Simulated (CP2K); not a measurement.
# CH4GaN (SMILES C=[N][GaH2]): an attempt with CP2K

Aim: energy and forces of CH4GaN.

Program for the calculation: CP2K 2026.2.

3 further runs of the same task are left out: 1 that didn't finish, 2 set aside as unsound or not needed.

### 1 The system as given

The species is CH4GaN (7 atoms), meant as a singlet with charge 0. SMILES: `C=[N][GaH2]`. The coordinates come from a PBE0-D4/def2-TZVP relaxation.

Bond lengths: C1–N2 1.242 Å, N2–Ga3 1.803 Å, C1–H4 1.101 Å, C1–H5 1.101 Å, Ga3–H6 1.556 Å, Ga3–H7 1.556 Å. Angles: C1–N2–Ga3 162.6°, N2–C1–H4 123.4°, N2–C1–H5 121.6°, N2–Ga3–H6 115.6°, N2–Ga3–H7 115.6°, H4–C1–H5 115.0°, H6–Ga3–H7 128.6°.

### 2 The job

molecule.inp reads:

```
&GLOBAL
  PROJECT molecule
  RUN_TYPE ENERGY_FORCE
  PRINT_LEVEL MEDIUM
&END
&FORCE_EVAL
  METHOD Quickstep
  &DFT
    CHARGE 0
    MULTIPLICITY 1
    # Quickstep
    &QS
      METHOD XTB
      EPS_DEFAULT 1.0E-10
      &XTB
        GFN_TYPE TBLITE
        &TBLITE
          METHOD GFN2
        &END
        CHECK_ATOMIC_CHARGES F
      &END
    # isolated system
    &POISSON
      PERIODIC NONE
      POISSON_SOLVER ANALYTIC
    &END
    &SCF
      SCF_GUESS ATOMIC
      EPS_SCF 1.0E-06
      MAX_SCF 150
      ADDED_MOS 8
      &DIAGONALIZATION
        ALGORITHM STANDARD
      &END
      &MIXING
        METHOD DIRECT_P_MIXING
        ALPHA 0.4
      &END
    &END
    # extra output
    &PRINT
      &MOMENTS
        PERIODIC F
        REFERENCE COM
        MAX_MOMENT 1
      &END
      &MO ON
        ENERGIES T
        OCCUPATION_NUMBERS T
        NDIGITS 6
        &EACH
          QS_SCF 0
        &END
        ADD_LAST NUMERIC
      &END
      &HIRSHFELD OFF
      &END
    &END
  &END
  # structure
  &SUBSYS
    # vacuum box
    &CELL
      ABC [angstrom] 12.3 10 12
      PERIODIC NONE
    &END
    &COORD
      C     -1.119700     0.099100    -0.980300
      N     -0.311300    -0.140700    -0.067900
      Ga     1.142300    -0.099700     0.998500
      H     -0.943900     0.853500    -1.763300
      H     -2.076800    -0.439300    -1.060100
      H      1.040600     0.837400     2.236500
      H      2.268800    -1.110200     0.636700
    &END
    &TOPOLOGY
      &CENTER_COORDINATES
      &END
    &END
  &END
  &PRINT
    &FORCES ON
    &END
  &END
&END
```

The run is started by

```sh
OMP_NUM_THREADS=1 cp2k.psmp -i molecule.inp -o molecule.out
```

The log of the run:

```text
Possible matches for unknown subsection

 POISSON

   keyword EPSISO in section %__ROOT__%FORCE_EVAL%DFT%QS score:  106
   keyword EPS_ISO in section %__ROOT__%FORCE_EVAL%DFT%QS score:  105
   keyword EPSSVD in section %__ROOT__%FORCE_EVAL%DFT%QS score:  105
   enum PS in section %__ROOT__%FORCE_EVAL%DFT%QS for keyword EXTRAPOLATION score:  105
   enum PS in section %__ROOT__%FORCE_EVAL%DFT%QS for keyword INTERPOLATION score:  105

 *******************************************************************************
 *   ___                                                                       *
 *  /   \                                                                      *
 * [ABORT]                                                                     *
 *  \___/                unknown subsection POISSON of section QS              *
 *    |                                                                        *
 *  O/|                                                                        *
 * /| |                                                                        *
 * / \                                               input/input_parsing.F:192 *
 *******************************************************************************

 ===== Routine Calling Stack =====

            5 section_vals_parse
            4 section_vals_parse
            3 section_vals_parse
            2 section_vals_parse
            1 read_input
```

Run time: 1 s. Hardware: 1 thread of Intel Xeon 6975P-C (Granite Rapids), shared host; peak memory 0.16 GiB.

### 3 What went wrong

The program refused the input.

The log says `\___/                unknown subsection POISSON of section QS`. What is wrong: a section of the input isn't closed.
